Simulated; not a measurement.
# ZrPbO₃: a line through an energy map

One table from this session's results is given with a row withheld; the runs are named, their logs left out.

Program: an electronic-structure code. Level of theory: DFT PBE, scalar-relativistic, plane waves, PAW. These are calculated values, not measurements.

17 further runs of the same task are left out: 17 set aside as unsound or not needed.

### Starting point

Symmetry: Pm-3m, No. 221, cubic system. The conventional cell has a = 4.187 Å, b = 4.187 Å, c = 4.187 Å, α = 90.00°, β = 90.00°, γ = 90.00°. Around Zr (site symmetry m-3m) lie 6 O at 2.09 Å. Pb (site symmetry m-3m) is surrounded by 12 O at 2.96 Å. O (site symmetry 4/mmm) has 2 Zr at 2.09 Å and 4 Pb at 2.96 Å as nearest neighbours.

As a file:

```cif
data_structure
_symmetry_space_group_name_H-M 'P 1'
_symmetry_Int_Tables_number 1
_cell_length_a 4.1865
_cell_length_b 4.1865
_cell_length_c 4.1865
_cell_angle_alpha 90.000
_cell_angle_beta 90.000
_cell_angle_gamma 90.000
_cell_volume 73.38
loop_
_atom_site_label
_atom_site_type_symbol
_atom_site_fract_x
_atom_site_fract_y
_atom_site_fract_z
_atom_site_occupancy
Zr1 Zr 0.00000 0.00000 0.00000 1
Pb1 Pb 0.50000 0.50000 0.50000 1
O1 O 0.50000 0.00000 0.00000 1
O2 O 0.00000 0.00000 0.50000 1
O3 O 0.00000 0.50000 0.00000 1
```

It goes back to an entry of the Materials Project, which need not be the stable form.

This cell was relaxed beforehand with the same method: volume 14.68 Å³/atom, gap on the mesh 2.33 eV.

### Plan of the line

The energy is mapped over volume and the cell's shape.

The axes are (1) volume per atom: 7 values from 12.33 to 17.02 Å³; (2) c/a of the conventional cell: 7 values from 0.923 to 1.083.

Nothing else is relaxed (symmetry fixes all fractional coordinates). Energies count from the relaxed crystal. Points are written as (first, second).

The first run:

input.yaml

```yaml
crystal:
  lattice:
    - [4.0570332443, 0.0, 0.0]
    - [0.0, 4.0570332443, 0.0]
    - [0.0, 0.0, 3.7446416845]
  atoms:
    - { symbol: Zr, position: [0.0, 0.0, 0.0] }
    - { symbol: Pb, position: [0.5, 0.5, 0.5] }
    - { symbol: O, position: [0.5, 0.0, 0.0] }
    - { symbol: O, position: [0.0, 0.0, 0.5] }
    - { symbol: O, position: [0.0, 0.5, 0.0] }
basis:
  ecutwfc: 520.0
kpoints:
  mp_grid: { grid: [8, 8, 8] }
hamiltonian:
  xc: pbe
scf:
  occupations: { method: gaussian, width: 0.05 }
output:
  forces: true
  stress: true
  eigenvalues: true
```

Command:

```
> dft run input.yaml --threads 1 --pin off --max-ram 2048MiB --backend cpu --events-out ev --progress --plain --runs-dir out
```

Among the steps run: Point (12.33 Å³, 0.923); The run at (13.11 Å³, 0.923); Grid point (15.46 Å³, 0.923); Point (16.24 Å³, 0.923); The run at (17.02 Å³, 0.923).

One table of the session follows, with a row left open; its other results are not shown here.

It belongs to the step «The line in numbers». 

| volume per atom (Å³) | energy (meV/atom) | slope (meV/atom per Å³) | pressure (GPa) | band gap on the k-mesh (eV) |
| --- | --- | --- | --- | --- |
| 12.33 | 324 | −264 | 42.2 | 1.83 |
| 13.11 | 162 | −154 | 24.7 | 1.88 |
| 13.89 | ? | ? | ? | ? |
| 14.68 | 45 | −10 | 1.7 | 1.90 |
| 15.46 | 55 | 36 | −5.8 | 1.80 |
| 16.24 | 98 | 71 | −11.4 | 1.68 |
| 17.02 | 164 | 97 | −15.6 | 1.57 |

Q: Estimate the row for volume per atom (Å³) = 13.89 from the others.

Worked estimate for «energy (meV/atom)». A straight line through the neighbours (13.11, 162) and (14.68, 45) gives 162 + (45 − 162) × (13.89 − 13.11) / (14.68 − 13.11) = 104; a parabola fitted to 4 rows on both sides gives 75.

As computed: energy (meV/atom): 76; slope (meV/atom per Å³): −72; pressure (GPa): 11.5; band gap on the k-mesh (eV): 1.90. In «energy (meV/atom)» the line misses by +28 and the parabola by -1.

Energies count from the relaxed crystal. Rows without a step come from runs not printed here or follow by symmetry.

Along the line the energy is lowest at 14.68 Å³, 45 meV/atom from the zero. V·d²E/dV² there is about 150 GPa, a bulk modulus under this line's constraint. The well is lopsided: two grid steps out, the energy rises by 118 meV/atom towards smaller values and 53 meV/atom towards larger ones. The highest point computed, at 12.33 Å³, lies 279 meV/atom above the lowest.

Run times: 7 timed runs behind this (inputs of 5 atoms) needed 4.1 s to 4 min of wall time each (median 6.2 s), on one thread of Intel Xeon 6975P-C (Granite Rapids). Of these: PBE single point (5 runs), 4.1 to 7 s each; PBE cell relaxation, 7.7 s. This isn't a like-for-like benchmark. The hosts were shared, and the program was a development build.
